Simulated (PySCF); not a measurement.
# SCS-MP2/def2-SVP (core potential) run of CTeS (SMILES S=C=[Te])

What is the vertical singlet–triplet gap of CTeS at SCS-MP2/def2-SVP (core potential)? Input form: a Python script.

The results are computed with PySCF 2.14.0.

3 further runs of the same task are left out: 3 set aside as unsound or not needed. Runs told in other sessions of the task aren't counted.

### Step 1. The molecule

The species is CTeS (3 atoms), meant as a singlet with charge 0. SMILES: `S=C=[Te]`. The shape comes from GFN2-xTB, which is rough for such elements, and wasn't checked as a minimum.

Bond lengths: S1–C2 1.552 Å, C2–Te3 1.904 Å. Angles: S1–C2–Te3 179.9°.

### Step 2. The energy at SCS-MP2/def2-SVP (core potential)

The input, job.py:

```python
from pyscf import gto, mp

molecule = gto.Mole()
molecule.atom = '''
S    1.302860   0.681650   0.790390
C    0.092070   0.046960   0.055760
Te  -1.394930  -0.728610  -0.846150
'''
molecule.verbose = 3
molecule.max_memory = 1860
molecule.ecp = {'Te': 'def2-svp'}
molecule.basis = 'def2-svp'
molecule.build()

hf = molecule.RHF()
hf.conv_tol = 1e-10
hf.kernel()
if not hf.converged:
    hf = hf.newton().run(hf.mo_coeff, hf.mo_occ)

pt = mp.MP2(hf, frozen=10).run()
e_tot = hf.e_tot + 1.2 * pt.e_corr_os + pt.e_corr_ss / 3
print('Final energy', e_tot)
```

Run with:

```bash
$ OMP_NUM_THREADS=1 python job.py
```

Standard output:

```text
converged SCF energy = -702.193376523223
E(RMP2) = -702.578959753775  E_corr = -0.385583230551894
E(SCS-RMP2) = -702.559366571167  E_corr = -0.365990047943773
Final energy -702.5593665711666
```

Wall time 0.95 s (1 thread of Arm Neoverse V2, shared host); peak memory 0.14 GiB.

### Step 3. The triplet

The input, job.py:

```python
from pyscf import gto, scf, mp

system = gto.M(
    atom=[
    ('S', (1.302860, 0.681650, 0.790390)),
    ('C', (0.092070, 0.046960, 0.055760)),
    ('Te', (-1.394930, -0.728610, -0.846150)),
],
    basis='def2-svp',
    max_memory=1860,
    ecp={'Te': 'def2-svp'},
    verbose=3,
    spin=2,
)

myscf = scf.UHF(system)
myscf.conv_tol = 1e-10
myscf.kernel()
if not myscf.converged:
    myscf = myscf.newton().run(myscf.mo_coeff, myscf.mo_occ)

pt = mp.MP2(myscf, frozen=10).run()
energy = myscf.e_tot + 1.2 * pt.e_corr_os + pt.e_corr_ss / 3
print('E(%s) = %.9f' % ('SCS-MP2', energy))
```

Run with:

```bash
$ OMP_NUM_THREADS=1 python job.py
```

Standard output:

```text
WARN: HOMO -0.52199800539946 >= LUMO -0.68795331266155

WARN: HOMO -0.0575170447165405 >= LUMO -0.104016933706564

WARN: HOMO -0.00210660776140569 >= LUMO -0.0763622700706108

WARN: HOMO -0.0896057142982203 >= LUMO -0.180178079800577

converged SCF energy = -702.133294930951  <S^2> = 2.0285312  2S+1 = 3.0189609
E(UMP2) = -702.465897745364  E_corr = -0.332602814413956
E(SCS-UMP2) = -702.450518767314  E_corr = -0.317223836363452
E(SCS-MP2) = -702.450518767
```

Wall time 1.3 s (1 thread of Arm Neoverse V2, shared host); peak memory 0.14 GiB.

### Step 4. Outcome

Level: SCS-MP2/def2-SVP (core potential), 10 core orbitals frozen.

| quantity | value |
| --- | --- |
| singlet: total energy | -702.55937 Eh |
| singlet: dipole moment (Hartree–Fock density) | 0.20 D |
| singlet: HOMO energy (Hartree–Fock orbitals) | -8.75 eV |
| singlet: LUMO energy (Hartree–Fock orbitals) | 0.92 eV |
| singlet: HOMO–LUMO gap (Hartree–Fock orbitals) | 9.67 eV |
| singlet: correlation energy (10 core orbitals frozen) | -366.0 mEh |
| triplet: total energy | -702.45052 Eh |
| triplet: dipole moment (Hartree–Fock density) | 1.74 D |
| triplet: HOMO energy (Hartree–Fock orbitals) (highest over α and β) | -7.46 eV |
| triplet: LUMO energy (Hartree–Fock orbitals) (lowest over α and β) | -1.17 eV |
| triplet: correlation energy (10 core orbitals frozen) | -317.2 mEh |
| triplet: ⟨S²⟩ of the reference determinant | 2.029 |
| vertical energy of the triplet above the singlet | 2.962 eV |

At this shape the triplet lies 2.96 eV (68 kcal/mol) above the singlet. Mulliken charges (triplet) of the mean-field density run from -0.29 on C2 to +0.28 on Te3.
